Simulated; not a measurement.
# Rb3YN2: from a guess to a relaxed structure, part 3 of 4

The task: take a trial cell of Rb3YN2 to zero force and stress.

DFT PBE, scalar-relativistic, plane waves, PAW. Earlier steps stand in the parts before.

## Step 6: Relaxation repeated from the relaxed cell

File input.yaml:

```yaml
crystal:
  lattice:
    - [7.6666319117, -3.1e-09, 0.0]
    - [-3.8333159531, 6.6394979985, 0.0]
    - [0.0, 0.0, 3.8290041093]
  atoms:
    - { symbol: Rb, position: [0.5, 0.0, 0.5] }
    - { symbol: Rb, position: [0.5, 0.5, 0.5] }
    - { symbol: Rb, position: [0.0, 0.5, 0.5] }
    - { symbol: "Y", position: [0.0, 0.0, 0.0], spin: -0.95 }
    - { symbol: "N", position: [0.3333333333, 0.6666666667, 0.0], spin: 1.58 }
    - { symbol: "N", position: [0.6666666667, 0.3333333333, 0.0], spin: 1.58 }
basis:
  ecutwfc: 420
kpoints:
  mp_grid: { grid: [6, 6, 10] }
hamiltonian:
  xc: pbe
scf:
  occupations: { method: gaussian, width: 0.1 }
output:
  forces: true
  stress: true
  eigenvalues: true
  populations: true
magnetization:
  spin_polarized: true
relax:
  adjacent_minimum: "off"
  f_tol: 0.01
  max_steps: 80
  cell: { stress_tol: 0.05 }
```

Command:

```bash
$ dft run input.yaml --threads 1 --pin off --max-ram 2048MiB --backend cpu --events-out ev --progress --plain --runs-dir out
```

Log:

```text
Warning: RAYON_NUM_THREADS=1 ignored (pool sized by the plan → 1); use --threads N
Engine: dft, aarch64-unknown-linux-gnu
Pseudopotentials: kind: paw
Pseudopotential: Rb, paw, valence charge 9, recommended cutoff 420 eV (normal), Rb.paw
Pseudopotential: Y, paw, valence charge 11, recommended cutoff 420 eV (normal), Y.paw
Pseudopotential: N, paw, valence charge 5, recommended cutoff 420 eV (normal), N.paw
Functional definition: PBE
  parameter kappa = 0.804
  parameter beta = 0.06672455060314922
  exchange = pbe_x(kappa = kappa, mu = beta*pi^2/3)
  correlation = pbe_c(beta = beta)
Crystal: 6 atoms, lattice volume = 194.906 Å³
Basis set: ecut = 420 eV, 3787 PW (Γ), exchange–correlation on 108×108×54 points (8 copies of the dense FFT grid, shifted against one another)
Bands: 33, of which v1, the nominal top of the filled ones, is band 24 counted from 1 (23 counted from 0)
Symmetry: 24 space group operations
Space group: P6/mmm (ITA 191), of the structure as read, at distance tolerance 5.8e-5 Å
Magnetic group: BNS 191.233 (UNI 1463), of the structure as read, at distance tolerance 5.8e-5 Å
k-points: 42 of 360
Non-local potential: Rb, projectors of the file, l = 0: 3, l = 1: 2, l = 2: 2
Non-local potential: Y, projectors of the file, l = 0: 3, l = 1: 2, l = 2: 2, l = 3: 1
Non-local potential: N, projectors of the file, l = 0: 2, l = 1: 2, l = 2: 1
PAW form: soft (Blöchl's): semilocal exchange-correlation on the pseudo side does not see the compensation charge
PAW one-centre angular grid: Rb, 110 points (default); XC on 64 Gauss nodes
PAW one-centre angular grid: Y, 590 points (default); XC on 64 Gauss nodes
PAW one-centre angular grid: N, 110 points (default); XC on 64 Gauss nodes
Initial density: superposition of atomic densities (chi_scale 0.1, normalization cell, long waves kept (reshape's long-wave potential 0.10 eV rms))
Starting moments: Σ|m| = 4.11 μB on 3 of 6 sites
Initial wavefunctions: pseudopotential atomic-orbital guess
Functional: x = pbe(κ = 0.804, μ = 0.2195149727645171), c = pbe(β = 0.06672455060314922)
SCF iter   1: F=—  HF=-14412.584473 eV  |F-HF|=—  |Δ(HF+E_count)|=         —  Δρ=2.83e-2 (↑2.36e-2 ↓2.83e-2)  dr2=8.60e0  dr2_m=6.13e-2  M=2.397 μB ∫|m|=5.006 μB  β_m=0.30  ethr=3.10e-3  ⟨swp⟩=8.0  Hψ=12525  notcnv=0
Mixer restart at iter 1: flushing history
preconditioner: auto → Kerker (q_TF=auto, 2.160 Å⁻¹)  [metal: Δε(μ)=0.005 eV  Ē_g=9.419 eV  σ=0.100 eV  W_gap=0.03  n_scr=32 (ndim 8)  ℏωp=15.5 eV  f_vac=0.000  D(μ)=6.92/eV (n_scr^D=68)]
spin=Collinear: Kerker preconditioning applied to the charge; magnetization (m = ρ↑ − ρ↓) channel mixes plain (no charge-response kernel on spin).
SCF iter   2: F=—  HF=-14411.125565 eV  |F-HF|=—  |Δ(HF+E_count)|=    1.46e0  Δρ=1.48e-2 (↑9.60e-3 ↓1.48e-2)  dr2=2.29e0  dr2_m=4.37e-2  M=2.084 μB ∫|m|=4.939 μB  β_m=0.43  ethr=3.10e-3  ⟨swp⟩=2.6  Hψ=5351  notcnv=0  defer=76
SCF iter   3: F=—  HF=-14410.727090 eV  |F-HF|=—  |Δ(HF+E_count)|=   3.98e-1  Δρ=7.40e-3 (↑5.07e-3 ↓7.40e-3)  dr2=3.04e-1  dr2_m=1.90e-2  M=1.604 μB ∫|m|=4.688 μB  β_m=0.72  ethr=3.10e-3  ⟨swp⟩=2.2  Hψ=4357  notcnv=0  defer=110
SCF iter   4: F=—  HF=-14411.473280 eV  |F-HF|=—  |Δ(HF+E_count)|=   7.46e-1  Δρ=6.30e-3 (↑2.26e-3 ↓6.30e-3)  dr2=4.30e-1  dr2_m=1.40e-2  M=1.462 μB ∫|m|=4.433 μB  β_m=0.86  ethr=6.34e-4  ⟨swp⟩=2.3  Hψ=5246  notcnv=0  defer=104
SCF iter   5: F=—  HF=-14411.525531 eV  |F-HF|=—  |Δ(HF+E_count)|=   5.23e-2  Δρ=1.86e-3 (↑1.86e-3 ↓1.65e-3)  dr2=2.16e-2  dr2_m=2.75e-3  M=1.528 μB ∫|m|=4.550 μB  β_m=0.93  ethr=6.34e-4  ⟨swp⟩=2.9  Hψ=4622  notcnv=0  defer=108
SCF iter   6: F=—  HF=-14411.534465 eV  |F-HF|=—  |Δ(HF+E_count)|=         —  Δρ=4.40e-3 (↑4.20e-4 ↓4.40e-3)  dr2=1.17e-1  dr2_m=9.18e-3  M=1.498 μB ∫|m|=4.913 μB  β_m=0.93  ethr=4.50e-5  ⟨swp⟩=2.0  Hψ=5234  notcnv=0  defer=133
Mixer restart at iter 6: flushing history
SCF iter   7: F=—  HF=-14411.530932 eV  |F-HF|=—  |Δ(HF+E_count)|=   3.53e-3  Δρ=2.38e-3 (↑2.38e-3 ↓1.15e-3)  dr2=3.83e-2  dr2_m=1.63e-3  M=1.446 μB ∫|m|=4.966 μB  β_m=0.95  ethr=4.50e-5  ⟨swp⟩=2.0  Hψ=5044  notcnv=0  defer=137
SCF iter   8: F=—  HF=-14411.537471 eV  |F-HF|=—  |Δ(HF+E_count)|=   6.54e-3  Δρ=1.30e-3 (↑7.60e-4 ↓1.30e-3)  dr2=3.05e-3  dr2_m=1.69e-3  M=1.416 μB ∫|m|=4.837 μB  β_m=0.90  ethr=4.50e-5  ⟨swp⟩=2.0  Hψ=4733  notcnv=0  defer=130
SCF iter   9: F=—  HF=-14411.539387 eV  |F-HF|=—  |Δ(HF+E_count)|=   1.92e-3  Δρ=5.47e-4 (↑9.90e-5 ↓5.47e-4)  dr2=1.22e-3  dr2_m=1.62e-4  M=1.424 μB ∫|m|=4.819 μB  β_m=0.95  ethr=6.35e-6  ⟨swp⟩=2.0  Hψ=3788  notcnv=0  defer=127
SCF iter  10: F=—  HF=-14411.539672 eV  |F-HF|=—  |Δ(HF+E_count)|=   2.85e-4  Δρ=6.96e-5 (↑2.82e-5 ↓6.96e-5)  dr2=1.57e-5  dr2_m=3.63e-6  M=1.429 μB ∫|m|=4.827 μB  β_m=0.97  ethr=2.54e-6  ⟨swp⟩=2.1  Hψ=3661  notcnv=0  defer=126
SCF iter  11: F=—  HF=-14411.539689 eV  |F-HF|=—  |Δ(HF+E_count)|=   1.71e-5  Δρ=1.21e-5 (↑8.64e-6 ↓1.21e-5)  dr2=1.83e-7  dr2_m=1.58e-7  M=1.427 μB ∫|m|=4.828 μB  β_m=0.99  ethr=3.26e-8  ⟨swp⟩=2.0  Hψ=4434  notcnv=0  defer=128
SCF iter  12: F=—  HF=-14411.539689 eV  |F-HF|=—  |Δ(HF+E_count)|=   6.17e-7  Δρ=5.19e-6 (↑2.01e-6 ↓5.19e-6)  dr2=6.13e-8  dr2_m=1.67e-8  M=1.427 μB ∫|m|=4.828 μB  β_m=0.99  ethr=3.81e-10  ⟨swp⟩=2.1  Hψ=4867  notcnv=0  defer=128
SCF iter  13: F=-14411.539689 eV  HF=-14411.539689 eV  |F-HF|=2.81e-8  |Δ(HF+E_count)|=   8.30e-8  Δρ=2.22e-6 (↑6.03e-7 ↓2.22e-6)  dr2=4.20e-8  dr2_m=2.06e-9  M=1.427 μB ∫|m|=4.828 μB  ethr=1.28e-10  ⟨swp⟩=9.1  Hψ=12602  notcnv=0
SCF 1 converged in 13 iterations: F = -14411.539689 eV  dr2 = 4.20e-8
relax step   1: F+E_penalty+E_count = -14411.53968945 eV  Δ(F+E_penalty+E_count) = +0.000e0 eV  max|allowed force component| = 4.626e-17 eV/Å  Δτ_max = 0.0000 Å  P = +0.012 GPa  Ω = 194.906 Å³  (13 SCF iters, dr2 threshold 1.00e-7 eV, accepted)
Initial density: handed on by an earlier stage of this run
Starting moments: Σ|m| = 4.11 μB on 3 of 6 sites; this step starts from the density that it was given
Initial wavefunctions: pseudopotential atomic-orbital guess (no wavefunctions were taken with the density)
iter 1 solved again at ethr=1.09e-7 eV; its pass at ethr=3.10e-3 eV (dr2=5.25e-5 eV) is discarded
SCF iter   1: F=—  HF=-14411.539647 eV  |F-HF|=—  |Δ(HF+E_count)|=         —  Δρ=1.34e-6 (↑9.88e-7 ↓1.34e-6)  dr2=9.74e-9  dr2_m=1.32e-9  M=1.427 μB ∫|m|=4.828 μB  β_m=0.65  ethr=1.09e-7  ⟨swp⟩=3.7  Hψ=20874  notcnv=0
eigensolver tolerance schedule: the retry pair's looser diagonalisation over-reported the residual by 5389.47 of it (diagonalisation noise at 0.23 of the residual, at the tolerance the schedule requests for it); recorded, not acted on — ethr = c·dr2/N_el stays at c = 1.0e-1
preconditioner: auto → Kerker (q_TF=auto, 1.974 Å⁻¹)  [metal: Δε(μ)=0.008 eV  Ē_g=9.163 eV  σ=0.100 eV  W_gap=0.04  n_scr=32 (ndim 8)  ℏωp=15.5 eV  f_vac=0.000  D(μ)=5.76/eV (n_scr^D=32)]
spin=Collinear: Kerker preconditioning applied to the charge; magnetization (m = ρ↑ − ρ↓) channel mixes plain (no charge-response kernel on spin).
SCF iter   2: F=—  HF=-14411.539689 eV  |F-HF|=—  |Δ(HF+E_count)|=   4.25e-5  Δρ=9.06e-7 (↑6.28e-7 ↓9.06e-7)  dr2=6.14e-9  dr2_m=2.97e-10  M=1.428 μB ∫|m|=4.828 μB  β_m=0.65  ethr=2.03e-11  ⟨swp⟩=3.1  Hψ=6580  notcnv=0
SCF iter   3: F=—  HF=-14411.539689 eV  |F-HF|=—  |Δ(HF+E_count)|=   1.91e-9  Δρ=5.25e-7 (↑3.06e-7 ↓5.25e-7)  dr2=2.11e-9  dr2_m=1.19e-10  M=1.428 μB ∫|m|=4.828 μB  β_m=0.82  ethr=1.28e-11  ⟨swp⟩=2.0  Hψ=3713  notcnv=0
SCF iter   4: F=—  HF=-14411.539689 eV  |F-HF|=—  |Δ(HF+E_count)|=  6.02e-10  Δρ=3.84e-7 (↑2.59e-7 ↓3.84e-7)  dr2=8.79e-10  dr2_m=2.76e-11  M=1.428 μB ∫|m|=4.828 μB  β_m=0.91  ethr=4.39e-12  ⟨swp⟩=2.0  Hψ=4124  notcnv=0
SCF iter   5: F=—  HF=-14411.539689 eV  |F-HF|=—  |Δ(HF+E_count)|=  4.29e-10  Δρ=1.55e-7 (↑6.28e-8 ↓1.55e-7)  dr2=1.91e-10  dr2_m=1.28e-11  M=1.428 μB ∫|m|=4.828 μB  β_m=0.96  ethr=1.83e-12  ⟨swp⟩=2.0  Hψ=3863  notcnv=0
SCF iter   6: F=—  HF=-14411.539689 eV  |F-HF|=—  |Δ(HF+E_count)|=  2.18e-11  Δρ=1.05e-7 (↑3.85e-8 ↓1.05e-7)  dr2=5.29e-11  dr2_m=4.42e-12  M=1.428 μB ∫|m|=4.828 μB  β_m=0.98  ethr=1.00e-12  ⟨swp⟩=2.0  Hψ=3256  notcnv=0
SCF iter   7: F=—  HF=-14411.539689 eV  |F-HF|=—  |Δ(HF+E_count)|=  4.55e-11  Δρ=1.03e-7 (↑1.04e-8 ↓1.03e-7)  dr2=8.99e-11  dr2_m=4.89e-12  M=1.428 μB ∫|m|=4.828 μB  β_m=0.99  ethr=1.00e-12  ⟨swp⟩=1.0  Hψ=2772  notcnv=0
SCF iter   8: F=-14411.539689 eV  HF=-14411.539689 eV  |F-HF|=2.00e-11  |Δ(HF+E_count)|=  3.64e-12  Δρ=5.25e-8 (↑6.40e-9 ↓5.25e-8)  dr2=2.42e-11  dr2_m=1.28e-12  M=1.428 μB ∫|m|=4.828 μB  ethr=1.00e-12  ⟨swp⟩=2.2  Hψ=7539  notcnv=0
SCF 2 converged in 8 iterations: F = -14411.539689 eV  dr2 = 2.42e-11
relax step   2: F+E_penalty+E_count = -14411.53968949 eV  Δ(F+E_penalty+E_count) = -3.325e-8 eV  max|allowed force component| = 5.551e-17 eV/Å  Δτ_max = 0.0000 Å  P = +0.012 GPa  Ω = 194.906 Å³  stress off target by 2.16e-2 GPa  SCF on the basis re-selected at this cell (its energy is not comparable with the rows above)  (8 SCF iters)
basis re-selected at this cell: Δ(F+E_penalty+E_count) = -3.325e-8 eV, ΔP = +0.000 GPa vs the last step (what re-selecting the basis moved, of the pressure what is left beyond the Pulay correction that the steps carried, after the strain that the cell walked since its last selection, with what the two solves' SCF thresholds leave and, on support functions, any second-order correction that the steps lacked; it is no measure of the basis error at this ecutwfc). This SCF's stress stands 2.16e-2 GPa from its target on what of the cell is left free (relax.cell.stress_tol is 5.00e-2 GPa) and its largest allowed force component is 5.55e-17 eV/Å (relax.f_tol is 1.00e-2 eV/Å): within both
SCF converged after 8 iterations
Magnetization: 1.4275 μB (24.7138 up, 23.2862 down)
Absolute magnetization: 4.8249 μB (∫|ρ↑−ρ↓|, with the PAW one-centre terms)
Spin contamination: 1.3615 ħ² per cell (⟨S²⟩ above its minimum at these occupations)
Per-site moments (μB) at R_I (Å): [(0.011831020080582018, 1.2071121531342686), (0.011831020080581879, 1.2071121531342688), (0.011831020080581955, 1.2071121531342686), (-0.861896246506267, 1.57946419508625), (1.4324125045036376, 1.2071121531342686), (1.4324125045036378, 1.2071121531342686)]
Free energy (F): -14411.539689 eV
Harris-Foulkes:  -14411.539689 eV  (|F-HF|=2.00e-11)
Internal energy: -14411.510882 eV  (E = F + TS)
E sigma→0 (E₀):  -14411.525286 eV
Entropy (-TS):   -0.028807 eV (-4.801 meV/atom)
Fermi energy:    5.015233 eV
--- Per-component energies (eV) ---
  E_band       = -407.923354
  E_kinetic    = 1127.898312
  E_local      = -2834.163263  (includes V_loc(G=0)·N_el)
  E_nonlocal   = 664.848452
  E_hartree    = 794.363640
  E_xc         = -679.829784
  E_vxc        = -755.080957  (∫ρ·V_xc dr)
  E_paw        = -10931.904586  (= ΣΔE_a)
  E_vpaw       = -200.153299  (= ΣTr[D̂ρ^β])
  E_aug_tail   = 0.000169  (compensation charges beyond the density's cutoff)
  E_ewald      = -2552.723821
  E_smearing   = -0.028807  (= −TS)
  E_closure    = 0.000000  (closes the sum)
  Σ components = -14411.539689   (vs F -14411.539689, Δ=0.00e0)
--- Forces (eV/Å), atoms counted from 1 ---
  atom   1  Rb    -0.00000000     0.00000000     0.00000000
  atom   2  Rb     0.00000000     0.00000000     0.00000000
  atom   3  Rb     0.00000000     0.00000000     0.00000000
  atom   4  Y      0.00000000     0.00000000     0.00000000
  atom   5  N     -0.00000000    -0.00000000    -0.00000000
  atom   6  N      0.00000000     0.00000000     0.00000000
  max |Σ_I F_I| component: 7.89e-30 eV/Å
--- Stress (GPa, compression-positive) ---
        0.021593       0.000000       0.000000
        0.000000       0.021593      -0.000000
        0.000000      -0.000000      -0.007967
  P = ⅓ Tr σ = 0.0117 GPa (0.117 kbar)
--- Band table (eV; the first three rows and the last of 84) ---
  k-point 0 ↑: bands = ["-39.1133", "-21.6622", "-21.5865", "-21.5865", "-19.1018", "-19.1018", "-18.7207", "-8.4936", "-7.8387", "-6.1196", "-6.1196", "-5.6955", "-5.5041", "-5.4754", "-5.4754", "-5.3591", "-5.3591", "-5.1902", "2.9165", "3.0258", "3.0526", "3.0526", "3.5395", "3.8805", "3.8805", "5.5140", "6.0487", "6.0487", "7.4096", "7.4096", "7.4143", "7.4143", "9.3511"]
  k-point 1 ↑: bands = ["-39.1125", "-21.6573", "-21.5822", "-21.5822", "-19.1005", "-19.1005", "-18.7343", "-8.4458", "-7.8844", "-6.1087", "-6.1087", "-5.6895", "-5.4831", "-5.4666", "-5.4666", "-5.4253", "-5.4253", "-5.2748", "3.0472", "3.0605", "3.1378", "3.1378", "3.4148", "3.8205", "3.8205", "5.6254", "6.0909", "6.0909", "6.8819", "6.8819", "7.8540", "7.8540", "9.5405"]
  k-point 2 ↑: bands = ["-39.1104", "-21.6443", "-21.5711", "-21.5711", "-19.0972", "-19.0972", "-18.7697", "-8.3090", "-8.0014", "-6.0801", "-6.0801", "-5.6736", "-5.5925", "-5.5925", "-5.5060", "-5.4431", "-5.4431", "-5.4273", "2.9827", "3.1514", "3.3558", "3.3558", "3.5673", "3.6656", "3.6656", "5.9183", "6.2099", "6.2099", "6.3696", "6.3696", "8.1016", "8.1016", "9.8631"]
  k-point 41 ↓: bands = ["-39.4828", "-21.5657", "-21.5657", "-21.5321", "-19.5298", "-19.5298", "-19.3836", "-6.6918", "-6.6918", "-5.9740", "-5.9684", "-5.9070", "-5.9070", "-5.7210", "-5.7210", "-5.4316", "-4.8537", "-4.8537", "4.1094", "4.4437", "4.4437", "4.7848", "4.7848", "4.8350", "5.1507", "5.1507", "5.5822", "5.8888", "5.8888", "6.0740", "8.1471", "8.1471", "8.7081"]
--- Relaxed structure (1 steps of the walk, 1 accepted, 1 SCFs on fresh bases) ---
  F+E_penalty+E_count = -14411.53968949 eV   max|allowed force component| = 5.551e-17 eV/Å   (the final SCF, on the basis selected at the relaxed cell)
  cell:  # Å, volume = 194.9062 Å³
    - [7.666631911673064, -3.1377129807287854e-9, 0.0]
    - [-3.8333159531191923, 6.6394979985421845, 0.0]
    - [0.0, 0.0, 3.8290041093]
  atoms:
    - { symbol: Rb, position: [0.5, 0.0, 0.49999999999999994] }
    - { symbol: Rb, position: [0.5, 0.4999999999999999, 0.49999999999999994] }
    - { symbol: Rb, position: [-5.551115123125783e-17, 0.4999999999999999, 0.49999999999999994] }
    - { symbol: Y, position: [0.0, 0.0, 0.0] }
    - { symbol: N, position: [0.33333333333333326, 0.6666666666666665, 0.0] }
    - { symbol: N, position: [0.6666666666666667, 0.33333333333333326, 0.0] }
--- Löwdin populations: 6 sites ---
  site symbol       q [e]    m [muB]
     0     Rb      8.3311    -0.0837
     1     Rb      8.3311    -0.0837
     2     Rb      8.3311    -0.0837
     3      Y     10.7852    -1.3976
     4      N      5.8989     1.5963
     5      N      5.8989     1.5963
  spilling = 0.008827 (of n_electrons = 48.000000)
```

It took 90 s on 1 thread of Arm Neoverse V1, shared host; peak memory 0.71 GiB.

Relaxation path:

```
step  E - E(step 1) (eV/cell)  largest force component (eV/Å)  pressure (GPa)  volume (Å³)
   1                   0.0000                          0.0000            0.01       194.91
   2                   0.0000                          0.0000            0.01       194.91
```

Step 1 is the start. Step 2 repeats the geometry before it on a plane-wave basis chosen anew for that cell, so its energy need not be comparable with the rows above.

|  | before | after | change |
| --- | --- | --- | --- |
| a (Å) | 7.667 | 7.667 | 0.0 % |
| b (Å) | 7.667 | 7.667 | 0.0 % |
| c (Å) | 3.829 | 3.829 | 0.0 % |
| volume (Å³/atom) | 32.48 | 32.48 | 0.0 % |
| shortest distance (Å) | 2.926 | 2.926 | 0.0 % |
| space group (0.01 Å) | P6/mmm | P6/mmm | same |

Forces and stress were held to the start's 24 operations: a distortion of lower symmetry was not tested.

Site by site:

```
atom  moment in the atom's sphere (μB)  Löwdin electrons
 Rb1                              0.01              8.33
 Rb2                              0.01              8.33
 Rb3                              0.01              8.33
  Y4                             -0.86             10.79
  N5                              1.43              5.90
  N6                              1.43              5.90
```

The Löwdin counts miss 0.42 of the 48 electrons, which the atomic orbitals do not span, so they are no charges.

(Continued in part 4 of 4.)
